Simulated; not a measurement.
# Ge3Se2: a trial structure relaxed, part 4 of 4

Aim: relax Ge3Se2 from this start, anti-tetradymite type (R-3m, No. 166), and see where it ends.

DFT PBE, scalar-relativistic, plane waves, PAW. Earlier steps stand in the parts before.

### 5 Changed: mp_grid.grid [4, 4, 4]

Input file input.yaml:

```yaml
crystal:
  lattice:
    - [1.9391055809, 1.1195431291, 8.2665852114]
    - [-1.9391055809, 1.1195431291, 8.2665852114]
    - [0.0, -2.2390862582, 8.2665852114]
  atoms:
    - { symbol: Ge, position: [0.0, 0.0, 0.0] }
    - { symbol: Ge, position: [0.1947878623, 0.1947878623, 0.1947878623] }
    - { symbol: Ge, position: [0.8052121377, 0.8052121377, 0.8052121377] }
    - { symbol: Se, position: [0.3996203656, 0.3996203656, 0.3996203656] }
    - { symbol: Se, position: [0.6003796344, 0.6003796344, 0.6003796344] }
basis:
  ecutwfc: 420
kpoints:
  mp_grid: { grid: [4, 4, 4] }
hamiltonian:
  xc: pbe
scf:
  occupations: { method: gaussian, width: 0.1 }
output:
  forces: true
  eigenvalues: true
  stress: true
```

On the command line:

```sh
dft run input.yaml --threads 1 --pin off --max-ram 2560MiB --backend cpu --events-out ev --progress --plain --runs-dir out
```

The program printed, cut to the lines that bear on the results:

```text
Warning: RAYON_NUM_THREADS=1 ignored (pool sized by the plan → 1); use --threads N
[...]
Pseudopotentials: kind: paw
Pseudopotential: Ge, paw, valence charge 14, recommended cutoff 420 eV (normal), Ge.paw
Pseudopotential: Se, paw, valence charge 16, recommended cutoff 420 eV (normal), Se.paw
Functional definition: PBE
[...]
Crystal: 5 atoms, lattice volume = 107.676 Å³
[...]
  atom   2  Ge     0.00000000     0.00000000     0.52012119
  atom   3  Ge    -0.00000000    -0.00000000    -0.52012119
  atom   4  Se     0.00000000     0.00000000     0.11289002
  atom   5  Se    -0.00000000    -0.00000000    -0.11289002
[...]
--- Stress (GPa, compression-positive) ---
       -0.337726       0.000000      -0.000000
        0.000000      -0.337726      -0.000000
       -0.000000      -0.000000       1.038681
  P = ⅓ Tr σ = 0.1211 GPa (1.211 kbar)
--- Band table (eV; the first three rows and the last of 13) ---
[...]
```

It took 3.6 s on 1 thread of Arm Neoverse V1, shared host; peak memory 0.36 GiB.

| run | ending | energy change | pressure (GPa) | gap (eV) | force (eV/Å) | cycles | time |
| --- | --- | --- | --- | --- | --- | --- | --- |
| step 4 | converged | 0 | 0.0 | 0.00 | 0.00 | - | 5.5 min |
| variant | converged | +13.0 meV/atom | 0.1 | 0.00 | 0.52 | 7 | 3.6 s |

Changing the k-point mesh moves the energy by +13.0 meV/atom, and the largest force goes from 0.00 to 0.52 eV/Å. Sampling errors of the energy have no fixed sign. The variant is not converged in its settings.

### 6 Results

This closing draws on all 4 parts. Changes of volume or cell count from the first structure of part 1.

Formation energies count from the elements, computed with the same settings in runs not shown here.

| quantity | value |
| --- | --- |
| cell (conventional) | a = 3.878 Å, b = 3.878 Å, c = 24.800 Å, α = 90.00°, β = 90.00°, γ = 120.00° |
| space group | R-3m (No. 166) |
| volume | 21.54 Å³/atom |
| gap on the mesh | none (metal) |
| formation energy from the elements | +0.016 eV/atom |

In words: The space group stayed R-3m, and from the first guess the volume went from 21.40 to 21.54 Å³/atom. The formation energy of +0.02 eV/atom is positive, so the elements lie lower than this structure; another structure of the compound can lie lower.
